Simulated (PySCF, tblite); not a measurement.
# C₆H₁₁NO₂Si: geometry, infrared bands and NMR shifts

Aim: predict the infrared bands and NMR shifts of C₆H₁₁NO₂Si (`NC(=O)[Si@@H]1C[C@@H](C2CC2)O1`).

Programs: tblite 0.8.0 and PySCF 2.14.0, with density-fitted response routines of our own. Each step states its level of theory. These are calculated values for one molecule in the gas phase, unless marked as measured. Atoms count from 0, in the outputs and in this text.

### 1 The starting structure

21 atoms, charge 0, multiplicity 1; geometry from: force field or distance geometry start.

Bonds of the start (Å): N0–C1 1.38, C1–O2 1.23, C1–Si3 1.88, Si3–C4 1.85, C4–C5 1.56, C5–C6 1.51, C6–C7 1.50, C7–C8 1.50, C5–O9 1.46, O9–Si3 1.69, C8–C6 1.50, N0–H10 1.00, N0–H11 1.02, Si3–H12 1.47, C4–H13 1.09, C4–H14 1.10, C5–H15 1.12, C6–H16 1.09, C7–H17 1.08, C7–H18 1.08, C8–H19 1.08, C8–H20 1.10.

### 2 Geometry optimisation with GFN2-xTB

What the job is given:

```
{"job": {"kind": "relax", "xc": "GFN2-xTB", "basis": "xTB"}, "charge": 0, "multiplicity": 1}
N      3.234200    -1.502500     0.233300
C      3.011100    -0.482200    -0.673400
O      3.922200     0.260200    -1.021500
Si     1.288800    -0.183400    -1.378600
C      0.420800     1.349400    -0.810000
C     -0.214900     0.413300     0.256900
C     -1.661600     0.662000     0.626900
C     -2.574100    -0.418800     1.135400
C     -2.821900     0.206600    -0.209300
O      0.061800    -0.848100    -0.432100
H      4.156900    -1.637500     0.597300
H      2.480600    -2.119200     0.548000
H      1.081700    -0.551900    -2.788200
H      1.050800     2.152400    -0.420900
H     -0.290900     1.770900    -1.538200
H      0.354300     0.437100     1.220600
H     -1.736900     1.635600     1.108000
H     -3.260400    -0.187400     1.940500
H     -2.213300    -1.440400     1.152000
H     -2.622600    -0.386500    -1.086700
H     -3.675300     0.887400    -0.304800
```

On the command line:

```bash
OMP_NUM_THREADS=1 python probes_run.py task.json out
```

This one command runs all jobs of the session in turn.

Standard output:

```text
step      E/eV     max force
  0    -849.36569    1.861
  1    -849.46583    0.748
  2    -849.50182    0.571
  3    -849.52751    0.365
  4    -849.54123    0.255
  5    -849.55003    0.244
  6    -849.55616    0.204
  7    -849.56377    0.242
  8    -849.57090    0.251
  9    -849.57726    0.173
 10    -849.58288    0.208
 11    -849.58843    0.227
 12    -849.59388    0.206
 13    -849.59876    0.155
 14    -849.60316    0.141
 15    -849.60758    0.211
 16    -849.61211    0.201
 17    -849.61679    0.156
 18    -849.62194    0.143
 19    -849.62775    0.173
 20    -849.63380    0.212
 21    -849.63944    0.187
 22    -849.64475    0.210
 23    -849.65076    0.215
 24    -849.65824    0.218
 25    -849.66639    0.241
 26    -849.67362    0.191
 27    -849.67926    0.150
 28    -849.68398    0.151
 29    -849.68875    0.166
 30    -849.69415    0.187
 31    -849.70036    0.181
 32    -849.70689    0.171
 33    -849.71278    0.164
 34    -849.71721    0.155
 35    -849.71920    0.291
 36    -849.72296    0.156
 37    -849.72624    0.131
 38    -849.73206    0.161
 39    -849.73615    0.160
 40    -849.73937    0.153
 41    -849.74261    0.118
 42    -849.74731    0.198
 43    -849.75124    0.184
 44    -849.75489    0.118
 45    -849.75742    0.120
 46    -849.75955    0.158
 47    -849.76183    0.134
 48    -849.76465    0.127
 49    -849.77043    0.173
 50    -849.77328    0.156
 51    -849.77797    0.137
 52    -849.78089    0.145
 53    -849.78328    0.255
 54    -849.78654    0.134
 55    -849.78936    0.107
 56    -849.79144    0.092
 57    -849.79260    0.084
 58    -849.79407    0.099
 59    -849.79522    0.076
 60    -849.79651    0.088
 61    -849.79790    0.070
 62    -849.79921    0.066
 63    -849.80001    0.148
 64    -849.80071    0.086
 65    -849.80130    0.051
 66    -849.80199    0.053
 67    -849.80221    0.040
 68    -849.80256    0.032
 69    -849.80281    0.034
 70    -849.80306    0.031
 71    -849.80325    0.029
 72    -849.80345    0.029
 73    -849.80366    0.033
 74    -849.80384    0.041
 75    -849.80399    0.039
 76    -849.80415    0.037
 77    -849.80439    0.042
 78    -849.80473    0.044
 79    -849.80514    0.047
 80    -849.80553    0.044
 81    -849.80588    0.057
 82    -849.80624    0.047
 83    -849.80667    0.048
 84    -849.80718    0.051
 85    -849.80764    0.053
 86    -849.80812    0.055
 87    -849.80871    0.055
 88    -849.80948    0.059
 89    -849.81037    0.076
 90    -849.81122    0.079
 91    -849.81172    0.121
 92    -849.81225    0.047
 93    -849.81258    0.039
 94    -849.81300    0.036
 95    -849.81327    0.044
 96    -849.81358    0.035
 97    -849.81377    0.052
 98    -849.81391    0.027
 99    -849.81401    0.028
100    -849.81410    0.028
101    -849.81421    0.026
102    -849.81430    0.020
103    -849.81436    0.015
104    -849.81440    0.011
105    -849.81442    0.011
106    -849.81445    0.014
107    -849.81447    0.015
108    -849.81449    0.012
109    -849.81451    0.010
```

Relaxation path: (not every step is listed)

| step | energy from step 0 (eV) | largest force (eV/Å) |
| --- | --- | --- |
| 0 | 0.0000 | 1.8607 |
| 1 | -0.1001 | 0.7478 |
| 2 | -0.1361 | 0.5705 |
| 3 | -0.1618 | 0.3652 |
| 4 | -0.1755 | 0.2554 |
| 5 | -0.1843 | 0.2437 |
| 6 | -0.1905 | 0.2043 |
| 7 | -0.1981 | 0.2423 |
| 8 | -0.2052 | 0.2511 |
| 17 | -0.2511 | 0.1561 |
| 26 | -0.3079 | 0.1910 |
| 35 | -0.3535 | 0.2914 |
| 44 | -0.3892 | 0.1183 |
| 53 | -0.4176 | 0.2551 |
| 62 | -0.4335 | 0.0656 |
| 71 | -0.4376 | 0.0289 |
| 80 | -0.4398 | 0.0445 |
| 89 | -0.4447 | 0.0763 |
| 98 | -0.4482 | 0.0270 |
| 104 | -0.4487 | 0.0110 |
| 105 | -0.4487 | 0.0114 |
| 106 | -0.4488 | 0.0137 |
| 107 | -0.4488 | 0.0146 |
| 108 | -0.4488 | 0.0118 |
| 109 | -0.4488 | 0.0095 |

Close pairs (by a distance rule), those that changed most:

| bond | before (Å) | after (Å) | change (Å) |
| --- | --- | --- | --- |
| Si3–C4 | 1.851 | 1.906 | +0.055 |
| N0–C1 | 1.383 | 1.350 | -0.033 |
| C1–Si3 | 1.885 | 1.914 | +0.029 |
| C5–O9 | 1.464 | 1.438 | -0.026 |
| C5–H15 | 1.119 | 1.096 | -0.024 |
| Si3–O9 | 1.686 | 1.664 | -0.023 |
| N0–H11 | 1.023 | 1.005 | -0.019 |
| C4–C5 | 1.555 | 1.537 | -0.018 |

The next job starts from the end point, and lists it.

### 3 Infrared spectrum with GFN2-xTB

What the job is given:

```
{"job": {"kind": "ir", "xc": "GFN2-xTB", "basis": "xTB"}, "charge": 0, "multiplicity": 1}
N      3.337109    -1.250590     0.104052
C      2.864457    -0.798463    -1.077183
O      3.553532    -0.754829    -2.077146
Si     1.041775    -0.216069    -1.094858
C      0.498706     1.464835    -0.378795
C     -0.239138     0.602137     0.657658
C     -1.739579     0.715238     0.586862
C     -2.604401    -0.468764     0.892857
C     -2.510963     0.049034    -0.509707
O      0.234923    -0.700763     0.276819
H      4.275850    -1.617693     0.157511
H      2.719980    -1.374811     0.887248
H      0.406927    -0.594652    -2.354301
H      1.256797     2.108641     0.055877
H     -0.169623     2.064755    -0.986596
H      0.089572     0.784969     1.686878
H     -2.084294     1.687995     0.919211
H     -3.517033    -0.314841     1.448308
H     -2.101344    -1.397042     1.113040
H     -1.963191    -0.542761    -1.225550
H     -3.358982     0.570619    -0.927183
```

Standard output:

```text
mode    cm-1     km/mol
  1      36.3      8.27
  2      57.2      1.65
  3      63.7      0.89
  4      73.7      4.15
  5     133.8      6.59
  6     203.3      6.45
  7     250.4      4.43
  8     309.7      1.74
  9     376.9    143.30
 10     380.8     23.65
 11     426.3     19.31
 12     440.7     30.06
 13     506.2      6.71
 14     570.8    101.72
 15     601.0     43.32
 16     627.3      3.09
 17     658.6      5.84
 18     689.5     65.07
 19     730.7    102.75
 20     760.7    167.48
 21     798.8     11.13
 22     818.8     28.89
 23     859.1     12.32
 24     880.4    148.49
 25     968.2     48.77
 26     982.0      8.86
 27    1009.7     21.16
 28    1039.2     20.15
 29    1061.2     12.26
 30    1072.9      0.43
 31    1080.8      0.51
 32    1088.4      1.59
 33    1102.5      1.86
 34    1131.7      3.01
 35    1154.7      0.95
 36    1168.6     17.98
 37    1238.8      9.97
 38    1252.9      5.25
 39    1270.9     95.34
 40    1311.2     16.87
 41    1386.3      1.13
 42    1427.9      0.07
 43    1446.5     82.61
 44    1454.5      4.17
 45    1488.8      1.16
 46    1718.3    424.36
 47    2290.9    281.83
 48    2904.6     67.25
 49    3027.0     25.73
 50    3034.8     27.99
 51    3040.9     23.30
 52    3086.6     24.77
 53    3090.3     28.88
 54    3107.3      9.62
 55    3120.6     51.10
 56    3424.1      4.81
 57    3520.1     11.15
```

The strongest bands and the atoms that carry them (share of the mass-weighted mode):

| cm⁻¹ | km/mol | atoms |
| --- | --- | --- |
| 377 | 143.3 | H11 65 %, N0 17 % |
| 571 | 101.7 | H12 66 %, H10 13 % |
| 731 | 102.8 | Si3 32 %, C4 25 %, O9 23 % |
| 761 | 167.5 | C4 19 %, H12 16 %, H13 15 %, Si3 12 % |
| 880 | 148.5 | O9 41 %, Si3 21 %, C4 20 % |
| 1271 | 95.3 | C1 56 %, H10 19 %, N0 17 % |
| 1718 | 424.4 | C1 61 %, O2 35 % |
| 2291 | 281.8 | H12 97 % |

### 4 NMR shieldings: PBE0/pcSseg-1

Same as in step 3 but for these lines:

```diff
@@ -1,2 +1,2 @@
-{"job": {"kind": "ir", "xc": "GFN2-xTB", "basis": "xTB"}, "charge": 0, "multiplicity": 1}
+{"job": {"kind": "nmr", "xc": "PBE0", "basis": "pcSseg-1"}, "charge": 0, "multiplicity": 1}
 N      3.337109    -1.250590     0.104052
```

With the program's defaults for keys left out, this is: GIAO PBE0/pcSseg-1 NMR shielding, non-relativistic, gas phase.

Standard output:

```text
coarse grid: 18200 points
cycle   1  E = -728.9652404112  dE =  1.784e+00  |g| = 1.076e+00  |ddm| = 4.195e+00
cycle   2  E = -728.2841399456  dE =  6.811e-01  |g| = 2.126e+00  |ddm| = 2.698e+00
cycle   3  E = -729.1738110860  dE = -8.897e-01  |g| = 3.382e-01  |ddm| = 2.012e+00
cycle   4  E = -729.1946084561  dE = -2.080e-02  |g| = 1.272e-01  |ddm| = 3.312e-01
cycle   5  E = -729.1972952937  dE = -2.687e-03  |g| = 3.994e-02  |ddm| = 1.172e-01
cycle   6  E = -729.1976199600  dE = -3.247e-04  |g| = 8.649e-03  |ddm| = 3.887e-02
cycle   7  E = -729.1976345147  dE = -1.455e-05  |g| = 2.614e-03  |ddm| = 8.502e-03
cycle   8  E = -729.1976359838  dE = -1.469e-06  |g| = 7.794e-04  |ddm| = 2.513e-03
final grid: 171680 points
cycle   9  E = -729.2745803042  dE = -3.215e-05  |g| = 1.526e-02  |ddm| = 3.257e-02
cycle  10  E = -729.2744743871  dE =  1.059e-04  |g| = 2.813e-02  |ddm| = 2.939e-02
cycle  11  E = -729.2746241862  dE = -1.498e-04  |g| = 3.606e-03  |ddm| = 2.010e-02
cycle  12  E = -729.2746268659  dE = -2.680e-06  |g| = 4.859e-04  |ddm| = 2.846e-03
cycle  13  E = -729.2746268979  dE = -3.202e-08  |g| = 2.520e-04  |ddm| = 6.354e-04
cycle  14  E = -729.2746269099  dE = -1.196e-08  |g| = 3.913e-05  |ddm| = 2.360e-04
cycle  15  E = -729.2746269102  dE = -2.967e-10  |g| = 1.547e-05  |ddm| = 5.505e-05
converged SCF energy = -729.2746269102

GIAO shielding tensors (ppm)
atom      isotropic    diamagn.    paramagn.     s11        s22        s33       span
  0 N      134.855     321.347    -186.493      9.141    162.966    232.457    223.316
  1 C        5.721     255.131    -249.410    -79.981     -0.871     98.014    177.995
  2 O     -152.704     395.858    -548.561   -547.161   -254.442    343.491    890.652
  3 Si     351.619     881.726    -530.108    296.927    355.555    402.374    105.448
  4 C      157.847     256.415     -98.568    122.772    154.677    196.092     73.320
  5 C      106.880     245.626    -138.746     84.070     90.955    145.617     61.547
  6 C      165.716     250.919     -85.203    130.799    153.978    212.372     81.574
  7 C      183.276     253.710     -70.434    160.741    177.847    211.239     50.498
  8 C      185.591     252.372     -66.781    162.002    180.478    214.291     52.289
  9 O      260.755     400.789    -140.034    212.529    261.932    307.805     95.275
 10 H       26.387      27.573      -1.185     21.046     23.816     34.301     13.255
 11 H       25.566      34.485      -8.919     20.674     26.899     29.124      8.450
 12 H       26.278      30.436      -4.158     22.107     25.715     31.012      8.905
 13 H       29.206      32.145      -2.939     26.030     27.111     34.476      8.445
 14 H       29.741      32.819      -3.078     25.603     29.052     34.567      8.964
 15 H       26.589      32.381      -5.792     22.914     26.361     30.493      7.579
 16 H       30.819      31.833      -1.014     24.288     28.048     40.123     15.835
 17 H       31.214      29.887       1.327     25.203     26.421     42.018     16.815
 18 H       30.991      31.996      -1.005     24.271     29.909     38.793     14.522
 19 H       31.098      32.408      -1.310     25.316     29.140     38.837     13.520
 20 H       31.195      30.128       1.067     25.347     26.497     41.740     16.393
```

Run time: 2.5 min. Hardware: 1 thread of Intel Xeon at 2.50GHz, shared host; peak memory 1.1 GiB.

Shifts follow as δ = σ(reference) − σ, with reference shieldings (ppm) from runs at the same level and on the same kind of geometry: 1H TMS 31.72, 13C TMS 186.9, 29Si TMS 349.2, 15N NH3 267.7, 17O H2O 336.1. The references are single molecules in the gas phase, so shifts against H2O, NH3 or PH3 are not on the usual liquid scales. Atoms listed in one row are averaged.

| atoms | environment | σ (ppm) | δ (ppm) | δ scaled to CDCl3 |
| --- | --- | --- | --- | --- |
| C1 | carbonyl carbon | 5.7 | 181.2 | 174.9 |
| C5 | sp3 CH bonded to O | 106.9 | 80.0 | 76.2 |
| C4 | sp3 CH2 bonded to Si | 157.8 | 29.1 | 26.5 |
| C6 | three-membered-ring carbon | 165.7 | 21.2 | 18.8 |
| C7 | three-membered-ring carbon | 183.3 | 3.6 | 1.6 |
| C8 | three-membered-ring carbon | 185.6 | 1.3 | -0.6 |
| H10, H11 | hydrogen on an amide-type nitrogen | 25.98 | 5.74 | – |
| H12 | hydrogen on a silicon bonded to 2 C, O, in a 4-membered ring | 26.28 | 5.44 | – |
| H15 | hydrogen on an sp3 CH bonded to O | 26.59 | 5.13 | 4.94 |
| H13 | hydrogen on an sp3 CH2 bonded to Si | 29.21 | 2.51 | 2.47 |
| H14 | hydrogen on an sp3 CH2 bonded to Si | 29.74 | 1.98 | 1.97 |
| H16 | hydrogen on a three-membered-ring carbon | 30.82 | 0.90 | 0.95 |
| H18 | hydrogen on a three-membered-ring carbon | 30.99 | 0.73 | 0.79 |
| H19 | hydrogen on a three-membered-ring carbon | 31.10 | 0.62 | 0.69 |
| H20 | hydrogen on a three-membered-ring carbon | 31.19 | 0.52 | 0.60 |
| H17 | hydrogen on a three-membered-ring carbon | 31.21 | 0.50 | 0.58 |
| N0 | amide-type nitrogen | 134.9 | 132.9 | – |
| O2 | amide-type carbonyl oxygen | -152.7 | 488.8 | – |
| O9 | oxygen bonded to C, Si, in a 4-membered ring | 260.8 | 75.3 | – |
| Si3 | silicon bonded to 2 C, O, H, in a 4-membered ring | 351.6 | -2.5 | – |

The scaled column applies a straight-line fit of computed shieldings to shifts measured in CDCl3 (root-mean-square error 0.16 ppm for H, 1.9 ppm for C).

Charges from the same density, by scheme (e):

| atoms | Mulliken | IAO | Hirshfeld | ESP fit |
| --- | --- | --- | --- | --- |
| N0 | -0.37 | -0.49 | -0.17 | -0.80 |
| C1 | 0.13 | 0.18 | 0.08 | 0.54 |
| O2 | -0.42 | -0.48 | -0.30 | -0.54 |
| Si3 | 0.92 | 1.07 | 0.43 | 0.55 |
| C4 | -0.48 | -0.57 | -0.17 | -0.52 |
| C5 | 0.10 | 0.10 | 0.05 | 0.17 |
| C6 | -0.26 | -0.15 | -0.05 | -0.14 |
| C7 | -0.17 | -0.29 | -0.09 | -0.36 |
| C8 | -0.21 | -0.30 | -0.09 | -0.20 |
| O9 | -0.63 | -0.69 | -0.24 | -0.42 |

Mayer bond orders: N0–C1 1.19, C1–O2 1.85, C1–Si3 0.82, Si3–C4 0.93, C4–C5 0.97, C5–C6 0.99, C6–C7 0.96, C7–C8 0.97, C5–O9 0.86, O9–Si3 0.95, C8–C6 0.95.

Ring of atoms Si3, C4, C5, O9: NICS(0) -3.2, NICS(1) -1.1, NICS(1)zz 1.1 ppm.

Ring of atoms C6, C7, C8: NICS(0) -44.1, NICS(1) -8.7, NICS(1)zz -23.9 ppm.

In rings of three or four atoms NICS is ruled by the nearby σ bonds, so it says little on aromaticity.

### 5 What came out

| quantity | value |
| --- | --- |
| strongest single infrared mode (GFN2-xTB) | 1718 cm⁻¹, 424 km/mol |
| zero-point energy (GFN2-xTB) | 102.6 kcal/mol |
| 13C shifts against TMS (PBE0/pcSseg-1) | 181.2, 80.0, 29.1, 21.2, 3.6, 1.3 ppm |
| 1H shifts against TMS (PBE0/pcSseg-1) | 5.74, 5.44, 5.13, 2.51, 1.98, 0.90, 0.73, 0.62, 0.52, 0.50 ppm |
| 15N shifts against NH3 (PBE0/pcSseg-1) | 132.9 ppm |
| 17O shifts against H2O (PBE0/pcSseg-1) | 488.8, 75.3 ppm |
| 29Si shifts against TMS (PBE0/pcSseg-1) | -2.5 ppm |

In words: Relaxing lowered the energy by 0.449 eV in 109 steps; the bonded pair that moved most is Si3–C4, from 1.851 to 1.906 Å. No mode is imaginary among the 57: a minimum at this level. The strongest single mode, at 1718 cm⁻¹, moves mainly C1 and O2. Unscaled tight-binding wavenumbers are off by several per cent, some by more. Its intensities can rank the bands wrongly. At PBE0/pcSseg-1: The widest tensor belongs to O2: span 891 ppm, with a paramagnetic part of -549 ppm.
